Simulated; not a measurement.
# SiO2: the cost of one run

Program: an electronic-structure code. Level of theory: DFT PBE+D3(BJ), scalar-relativistic, plane waves, PAW. These are calculated values, not measurements.

**1. The structure to begin with**

The structure is hexagonal, space group P-6m2 (No. 187). Conventional cell: a = 2.298 Å, b = 2.298 Å, c = 19.158 Å, α = 90.00°, β = 90.00°, γ = 120.00°. Around Si (site symmetry -6m2) lie 6 O at 1.71 Å. Around O (site symmetry 3m) lie 3 Si at 1.71 Å.

Structure file:

```
Si O
1.0
     2.29844    0.00000    0.00000
    -1.14922    1.99051    0.00000
     0.00000    0.00000   19.15783
Si O
1 2
Direct
  0.00000 0.00000 0.50000
  0.33333 0.66667 0.55632
  0.33333 0.66667 0.44368
```

Free-standing sheet.

**2. Relaxing the sheet and its cell in the plane**

Input file input.yaml:

```yaml
crystal:
  lattice:
    - [2.29844216, 0.0, 0.0]
    - [-1.14922108, 1.9905093, 0.0]
    - [0.0, 0.0, 19.1578277132]
  atoms:
    - { symbol: Si, position: [0.0, 0.0, 0.5] }
    - { symbol: O, position: [0.33333333, 0.66666667, 0.5563171291] }
    - { symbol: O, position: [0.33333333, 0.66666667, 0.4436828709] }
basis:
  ecutwfc: 420.0
  fft_grid_basis: typed
kpoints:
  mp_grid: { grid: [18, 18, 1] }
hamiltonian:
  xc: pbe
  dispersion: d3bj
scf:
  occupations: { method: gaussian, width: 0.05 }
output:
  forces: true
  eigenvalues: true
  stress: true
efield:
  axis: 3
  dipole_correction: true
  ramp_width: 0.04
relax:
  adjacent_minimum: "off"
  f_tol: 0.02
  max_steps: 60
  cell: { fix: [c, alpha, beta], stress_tol: 0.05 }
```

Started as:

```
dft run input.yaml --threads 1 --pin off --max-ram 2211MiB --backend cpu --events-out ev --progress --plain --runs-dir out
```

What time and memory should one allow on 1 thread of Arm Neoverse V2, shared host?

About 70 s, with a peak of 0.39 GiB.
